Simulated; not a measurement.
# BrH3HfO3: molecular dynamics, part 2 of 2

Purpose: to follow the molecule's vibrations and see whether its bonds hold. The start is relaxed first. Runs: 40 steps of 2 fs under a Langevin thermostat at 700 K; 100 steps of 0.5 fs under a Nosé-Hoover thermostat at 700 K; 100 steps of 0.25 fs at constant energy, with velocities drawn for 400 K. SMILES of the start: [OH][Hf]([OH])([OH])[Br].

RKS B3LYP/def2-SVP. Earlier steps stand in the parts before.

### Step 9. Positions and forces

Positions (Å) and forces (eV/Å):

```xyz
8
time_fs=6.0 T=593 dE=0.0832
O     1.117    0.022    1.476    0.276    0.121    0.020
Hf    0.196    0.014   -0.226    1.279   -1.394    0.271
O    -0.792   -1.628   -0.343   -0.348   -0.328   -0.057
O    -0.909    1.511   -0.392   -1.250    1.512   -0.048
Br    1.863    0.131   -2.156    0.082   -0.013   -0.050
H     1.810    0.105    2.140   -0.247   -0.022   -0.097
H    -1.384   -2.386   -0.319    0.137    0.161   -0.008
H    -1.549    2.224   -0.349    0.071   -0.037   -0.031
8
time_fs=12.5 T=446 dE=0.1977
O     1.081   -0.006    1.518    0.839    0.277    0.030
Hf    0.197    0.011   -0.225    1.493   -1.859    0.263
O    -0.775   -1.643   -0.320   -0.307   -0.148   -0.056
O    -0.853    1.525   -0.453   -1.450    1.755   -0.029
Br    1.851    0.141   -2.155    0.177   -0.051   -0.054
H     1.976    0.142    1.879   -0.720   -0.097   -0.089
H    -1.400   -2.368   -0.280    0.017   -0.005   -0.018
H    -1.492    2.235   -0.398   -0.047    0.128   -0.046
8
time_fs=19.0 T=397 dE=0.2368
O     1.057   -0.029    1.555    0.542    0.277   -0.528
Hf    0.200    0.005   -0.224    0.284   -0.686    0.137
O    -0.765   -1.660   -0.299   -0.059    0.244   -0.057
O    -0.832    1.579   -0.514   -0.451    0.307    0.201
Br    1.841    0.151   -2.155    0.268   -0.112   -0.024
H     2.007    0.166    1.642   -0.330   -0.046    0.316
H    -1.414   -2.358   -0.249   -0.131   -0.177   -0.022
H    -1.456    2.299   -0.465   -0.122    0.193   -0.023
8
time_fs=25.0 T=263 dE=0.3432
O     1.042   -0.044    1.578   -0.226    0.129   -0.871
Hf    0.204   -0.003   -0.222   -0.878    0.584    0.013
O    -0.760   -1.673   -0.280   -0.081    0.300   -0.061
O    -0.825    1.641   -0.567    0.308   -0.920    0.471
Br    1.832    0.160   -2.155    0.329   -0.170   -0.001
H     1.976    0.183    1.544    0.505    0.137    0.478
H    -1.426   -2.361   -0.231    0.015   -0.027   -0.038
H    -1.430    2.384   -0.536    0.028   -0.033    0.009
8
time_fs=31.0 T=170 dE=0.4174
O     1.032   -0.055    1.582    0.498    0.312   -0.860
Hf    0.207   -0.009   -0.220   -1.353    1.341   -0.119
O    -0.758   -1.681   -0.263   -0.212    0.188   -0.077
O    -0.812    1.683   -0.609    0.595   -1.472    0.645
Br    1.825    0.168   -2.155    0.367   -0.218   -0.012
H     1.970    0.212    1.604   -0.247   -0.042    0.427
H    -1.430   -2.369   -0.225    0.185    0.143   -0.047
H    -1.391    2.454   -0.606    0.166   -0.254    0.042
8
time_fs=37.5 T=249 dE=0.3586
O     1.030   -0.060    1.566    0.877    0.442   -0.370
Hf    0.207   -0.013   -0.219   -1.145    1.556   -0.208
O    -0.757   -1.682   -0.246   -0.148    0.208   -0.127
O    -0.782    1.692   -0.639    0.637   -1.632    0.713
Br    1.819    0.176   -2.155    0.390   -0.259   -0.061
H     1.921    0.244    1.836   -0.709   -0.191    0.039
H    -1.416   -2.378   -0.235    0.043   -0.004   -0.032
H    -1.323    2.485   -0.666    0.056   -0.119    0.045
8
time_fs=44.0 T=423 dE=0.2306
O     1.041   -0.057    1.538    0.352    0.326   -0.116
Hf    0.204   -0.014   -0.217   -0.399    0.997   -0.086
O    -0.759   -1.677   -0.232   -0.136    0.164   -0.191
O    -0.737    1.660   -0.652    0.201   -1.043    0.636
Br    1.815    0.182   -2.155    0.421   -0.288   -0.140
H     1.739    0.248    2.130   -0.236   -0.069   -0.072
H    -1.389   -2.393   -0.257   -0.126   -0.182   -0.024
H    -1.235    2.474   -0.711   -0.077    0.095   -0.008
8
time_fs=50.0 T=465 dE=0.2075
O     1.060   -0.045    1.511    0.132    0.319    0.105
Hf    0.201   -0.012   -0.216    0.593   -0.382    0.095
O    -0.768   -1.672   -0.224   -0.373   -0.124   -0.248
O    -0.692    1.611   -0.650   -0.768    0.519    0.348
Br    1.813    0.187   -2.156    0.459   -0.301   -0.208
H     1.457    0.213    2.345    0.006   -0.030   -0.039
H    -1.363   -2.419   -0.285   -0.015   -0.023   -0.007
H    -1.149    2.446   -0.750   -0.034    0.022   -0.047
```

On run 2: Against a set 700 K the second half averages 299 K, going from 263 to 465 K over that half; 40 meV/atom has gone into potential energy, and a thermostat that acts over some 100 fs has not made it up in 50 fs. The conserved energy strays from its start by at most 0.02 meV/atom, under 0.1 % of the mean kinetic energy, so a step of 0.5 fs is short enough over this time. The bonding pattern survives the run.

### Step 10. Run 3

100 steps of 0.25 fs at constant energy, with velocities drawn for 400 K, from the relaxed start. H is given a mass of 2.014 u.

Input file input.yaml:

```yaml
crystal:
  periodic: [false, false, false]
  atoms:
    - { symbol: O, position_ang: [1.157974, 0.050201, 1.440683] }
    - { symbol: Hf, position_ang: [0.197754, 0.01313, -0.226817] }
    - { symbol: O, position_ang: [-0.812829, -1.618763, -0.365628] }
    - { symbol: O, position_ang: [-0.984468, 1.527728, -0.336968] }
    - { symbol: Br, position_ang: [1.873556, 0.121389, -2.156605] }
    - { symbol: H, position_ang: [1.548745, 0.061497, 2.314478] }
    - { symbol: H, position_ang: [-1.364086, -2.401322, -0.35646] }
    - { symbol: H, position_ang: [-1.616637, 2.24614, -0.312672] }
basis:
  gaussian: { orbitals: def2-SVP }
hamiltonian:
  xc: b3lyp
md:
  timestep: 0.25
  n_steps: 100
  ensemble: nve
  temperature: 400.0
  initial_velocities: maxwell_boltzmann
  seed: 790670
  masses: [{ species: H, mass: 2.014 }]
scf:
  lower_state_search: "off"
```

The run is started by

```console
> dft run input.yaml --threads 2 --pin off --max-ram 3072MiB --backend cpu --events-out ev --progress --plain --runs-dir out
```

What it wrote (excerpt; [...] marks lines left out):

```text
Warning: RAYON_NUM_THREADS=2 ignored (pool sized by the plan → 2); use --threads N
[...]
Functional definition: B3LYP
[...]
1249 factors; integrals over basis functions are off by at most 2.6e-4 eV
[...]
mean field -77538.59777512 eV, -2849.4909106864 hartree, gradient 5.1e-6 eV, S^2 0.000000; 0 other end points of the search recorded, 0 dependent functions left out
[...]
reference -77538.59810090 eV, -2849.4909226588 hartree; 37, 37 occupied and 84, 84 virtual orbitals, 1249 factors
md step     0: t =     0.00 fs  T =   400.0 K  F+E_penalty+E_count = -77538.59777512 eV  E_kin = 0.310224 eV  conserved = -77538.28755112 eV  (16 SCF iters)
[...]
md step    12: t =     3.00 fs  T =   285.9 K  F+E_penalty+E_count = -77538.50897408 eV  E_kin = 0.221724 eV  conserved = -77538.28724982 eV  (22 SCF iters)
[...]
md step    24: t =     6.00 fs  T =   318.3 K  F+E_penalty+E_count = -77538.53440129 eV  E_kin = 0.246877 eV  conserved = -77538.28752387 eV  (22 SCF iters)
[...]
md step    36: t =     9.00 fs  T =   185.6 K  F+E_penalty+E_count = -77538.43114525 eV  E_kin = 0.143947 eV  conserved = -77538.28719837 eV  (22 SCF iters)
[...]
md step    48: t =    12.00 fs  T =   239.8 K  F+E_penalty+E_count = -77538.47346905 eV  E_kin = 0.185975 eV  conserved = -77538.28749379 eV  (22 SCF iters)
md step    49: t =    12.25 fs  T =   233.2 K  F+E_penalty+E_count = -77538.46829712 eV  E_kin = 0.180831 eV  conserved = -77538.28746577 eV  (22 SCF iters)
```

### Step 11. More of the same log: dynamics from the start

The log, continued (excerpt; [...] marks lines left out):

```text
md step    50: t =    12.50 fs  T =   224.7 K  F+E_penalty+E_count = -77538.46172671 eV  E_kin = 0.174295 eV  conserved = -77538.28743149 eV  (22 SCF iters)
[...]
md step    62: t =    15.50 fs  T =   209.1 K  F+E_penalty+E_count = -77538.44944624 eV  E_kin = 0.162148 eV  conserved = -77538.28729868 eV  (22 SCF iters)
[...]
md step    74: t =    18.50 fs  T =   303.7 K  F+E_penalty+E_count = -77538.52299728 eV  E_kin = 0.235516 eV  conserved = -77538.28748147 eV  (22 SCF iters)
[...]
md step    86: t =    21.50 fs  T =   291.0 K  F+E_penalty+E_count = -77538.51304983 eV  E_kin = 0.225691 eV  conserved = -77538.28735888 eV  (22 SCF iters)
[...]
md step    98: t =    24.50 fs  T =   278.4 K  F+E_penalty+E_count = -77538.50327141 eV  E_kin = 0.215884 eV  conserved = -77538.28738720 eV  (22 SCF iters)
[...]
Total energy: -77538.48155794 eV, -2849.4866397837 hartree
Atom 0 at     1.209844     0.035531     1.422236 Å, force    -0.940606     0.282218    -1.587721 eV/Å
Atom 1 at     0.185741     0.030927    -0.240335 Å, force     0.258458    -0.270573     0.862984 eV/Å
Atom 2 at    -0.790802    -1.635450    -0.344421 Å, force     0.034440    -0.252701    -0.192328 eV/Å
Atom 3 at    -1.069240     1.515609    -0.309317 Å, force    -0.399503     1.475793     0.756572 eV/Å
Atom 4 at     1.883426     0.096113    -2.136868 Å, force     0.007892     0.062019    -0.101212 eV/Å
Atom 5 at     1.662329    -0.120541     2.230990 Å, force     0.496987    -0.180561     0.905231 eV/Å
Atom 6 at    -0.946132    -2.577882    -0.496460 Å, force     0.013690     0.439142     0.115299 eV/Å
Atom 7 at    -1.388774     2.375729     0.084184 Å, force     0.528642    -1.555338    -0.758825 eV/Å
Dipole moment:    -0.248036    -0.069070     0.609830 e Å
Checks for a lower state left out: stability, starts, cluster_reference, orbital_swaps, neighbouring_geometries, increment
```

Run time: 9.2 min. Hardware: 2 threads of Arm Neoverse N1, shared host; peak memory 0.26 GiB.

### Step 12. What the atoms did

The trajectory, every 4 steps (energies from step 0):

```csv
time (fs),T (K),potential energy change (meV/atom),total energy change (meV/atom)
0.0,400,0.0,0.00
1.0,374,2.5,0.01
2.0,322,7.6,0.03
3.0,286,11.1,0.04
4.0,288,10.9,0.03
5.0,312,8.6,0.01
6.0,318,7.9,0.00
7.0,281,11.5,0.01
8.0,219,17.6,0.03
9.0,186,20.8,0.04
10.0,206,18.9,0.03
11.0,240,15.5,0.01
12.0,240,15.5,0.01
13.0,205,18.9,0.02
14.0,177,21.7,0.04
15.0,188,20.6,0.04
16.0,237,15.8,0.02
17.0,290,10.6,0.01
18.0,311,8.7,0.00
19.0,289,10.8,0.02
20.0,260,13.6,0.04
21.0,271,12.5,0.03
22.0,313,8.5,0.01
23.0,334,6.4,0.00
24.0,305,9.2,0.01
25.0,250,14.6,0.03
```

time (fs), T (K) and a bar:
```
      0.0        400 ##############################
      1.0        374 ###########################
      2.2        310 ##################
      3.2        283 ##############
      4.2        293 ################
      5.5        320 ###################
      6.5        305 #################
      7.5        250 ##########
      8.8        189 ##
      9.8        197 ###
     10.8        234 ########
     12.0        240 #########
     13.0        205 ####
     14.2        175 
     15.2        197 ###
     16.2        251 ##########
     17.5        306 ##################
     18.5        304 #################
     19.5        272 #############
     20.8        264 ############
     21.8        302 #################
     22.8        333 #####################
     24.0        305 #################
     25.0        250 ##########
```

### Step 13. Snapshots as a file

Positions (Å) and forces (eV/Å):

```xyz
8
time_fs=3.0 T=286 dE=0.0888
O     1.149    0.048    1.413   -0.102    0.031   -0.386
Hf    0.197    0.015   -0.226   -0.190   -0.054   -0.770
O    -0.806   -1.612   -0.362   -0.394   -0.693   -0.028
O    -0.988    1.516   -0.335   -1.555    1.988    0.163
Br    1.875    0.118   -2.154    0.037    0.011   -0.033
H     1.541    0.039    2.262    0.565   -0.008    1.204
H    -1.315   -2.435   -0.378    0.262    0.453    0.018
H    -1.616    2.297   -0.261    1.377   -1.729   -0.166
8
time_fs=6.2 T=313 dE=0.0673
O     1.140    0.045    1.382    1.097    0.030    1.970
Hf    0.197    0.018   -0.225   -0.675    0.041   -1.697
O    -0.801   -1.609   -0.358   -0.185   -0.403   -0.035
O    -1.000    1.514   -0.331   -0.163    0.296    0.035
Br    1.875    0.115   -2.151    0.065    0.019   -0.054
H     1.553    0.015    2.251   -0.094    0.014   -0.224
H    -1.251   -2.453   -0.400   -0.029    0.012    0.022
H    -1.559    2.283   -0.211   -0.017   -0.009   -0.017
8
time_fs=9.5 T=190 dE=0.1630
O     1.137    0.042    1.363    1.614    0.011    2.902
Hf    0.196    0.020   -0.225   -1.013    0.109   -2.251
O    -0.797   -1.608   -0.355   -0.015   -0.057   -0.019
O    -1.013    1.514   -0.328    1.180   -1.712   -0.365
Br    1.877    0.112   -2.148    0.080    0.026   -0.069
H     1.564   -0.009    2.234   -0.281    0.045   -0.604
H    -1.189   -2.470   -0.421   -0.236   -0.406    0.001
H    -1.505    2.272   -0.160   -1.330    1.984    0.405
8
time_fs=12.5 T=225 dE=0.1360
O     1.143    0.040    1.361    0.814    0.120    1.298
Hf    0.195    0.022   -0.227   -0.872    0.014   -2.143
O    -0.794   -1.608   -0.352   -0.288   -0.688   -0.088
O    -1.020    1.506   -0.326   -0.736    1.306    0.307
Br    1.878    0.108   -2.146    0.089    0.035   -0.089
H     1.565   -0.029    2.198    0.487   -0.060    0.936
H    -1.139   -2.500   -0.441    0.012    0.189    0.058
H    -1.501    2.329   -0.100    0.494   -0.915   -0.280
8
time_fs=15.5 T=209 dE=0.1483
O     1.153    0.038    1.366    0.548    0.147    0.847
Hf    0.193    0.024   -0.229   -0.665   -0.047   -1.668
O    -0.792   -1.612   -0.349   -0.316   -0.850   -0.136
O    -1.030    1.505   -0.323   -1.103    2.098    0.602
Br    1.879    0.105   -2.144    0.083    0.042   -0.102
H     1.583   -0.051    2.197    0.500   -0.084    0.946
H    -1.091   -2.524   -0.458    0.074    0.426    0.094
H    -1.482    2.356   -0.051    0.878   -1.732   -0.583
8
time_fs=18.8 T=297 dE=0.0801
O     1.168    0.037    1.378    1.006   -0.039    1.792
Hf    0.191    0.026   -0.233   -0.526   -0.028   -0.921
O    -0.792   -1.620   -0.347    0.010    0.046   -0.067
O    -1.046    1.514   -0.317    0.562   -0.965   -0.313
Br    1.881    0.102   -2.141    0.058    0.047   -0.099
H     1.623   -0.079    2.232   -0.397    0.112   -0.749
H    -1.036   -2.533   -0.472   -0.138   -0.252    0.013
H    -1.427    2.318   -0.020   -0.574    1.079    0.344
8
time_fs=22.0 T=313 dE=0.0676
O     1.189    0.036    1.399    0.253    0.022    0.483
Hf    0.188    0.029   -0.237   -0.164   -0.113    0.042
O    -0.791   -1.629   -0.345    0.101    0.270   -0.076
O    -1.060    1.518   -0.312    0.726   -1.341   -0.454
Br    1.882    0.099   -2.139    0.029    0.054   -0.096
H     1.647   -0.102    2.239   -0.216    0.065   -0.386
H    -0.987   -2.552   -0.485   -0.121   -0.250    0.010
H    -1.395    2.323    0.026   -0.608    1.294    0.478
8
time_fs=25.0 T=250 dE=0.1165
O     1.210    0.035    1.422   -0.941    0.282   -1.588
Hf    0.186    0.031   -0.240    0.259   -0.271    0.863
O    -0.791   -1.635   -0.344    0.034   -0.253   -0.192
O    -1.069    1.516   -0.309   -0.400    1.476    0.757
Br    1.883    0.096   -2.137    0.008    0.062   -0.101
H     1.662   -0.120    2.231    0.497   -0.181    0.905
H    -0.946   -2.578   -0.496    0.014    0.439    0.115
H    -1.389    2.376    0.084    0.529   -1.555   -0.759
```

On run 3: The temperature starts at 400 K and averages 264 K in the second half, where it ranges from 175 to 334 K. The total energy strays from its start by at most 0.04 meV/atom, 0.2 % of the mean kinetic energy, so a step of 0.25 fs is short enough over this time. No bond forms or breaks.

### Step 14. Results

The summary covers parts 1 to 2.

| quantity | value |
| --- | --- |
| relaxation of the start | 8 moves, 1.088 eV lower |
| run 1: length | 40 steps of 2 fs |
| run 1: temperature, first and last step | 612 and 535 K |
| run 1: temperature, second half | mean 747 K, from 535 to 1235 K |
| run 1: potential energy, second half | +1010 meV/atom from this run's first step |
| run 1: bonds formed or broken | 1 |
| run 2: length | 100 steps of 0.5 fs |
| run 2: temperature, first and last step | 700 and 465 K |
| run 2: temperature, second half | mean 299 K, from 170 to 470 K |
| run 2: potential energy, second half | +40 meV/atom from this run's first step |
| run 2: largest change of the conserved energy | 0.02 meV/atom |
| run 2: bonds formed or broken | 0 |
| run 3: length | 100 steps of 0.25 fs |
| run 3: temperature, first and last step | 400 and 250 K |
| run 3: temperature, second half | mean 264 K, from 175 to 334 K |
| run 3: potential energy, second half | +13 meV/atom from this run's first step |
| run 3: largest change of the total energy | 0.04 meV/atom |
| run 3: bonds formed or broken | 0 |

In words: Mean temperatures of the second halves: none that means anything (unstable run), 299 K, 264 K. Bonds changed in run 1 (an artefact of the unstable or too long step). 25 fs on 8 atoms is far too short and small for converged averages. The nuclei move classically, without zero-point motion, which matters most for hydrogen.
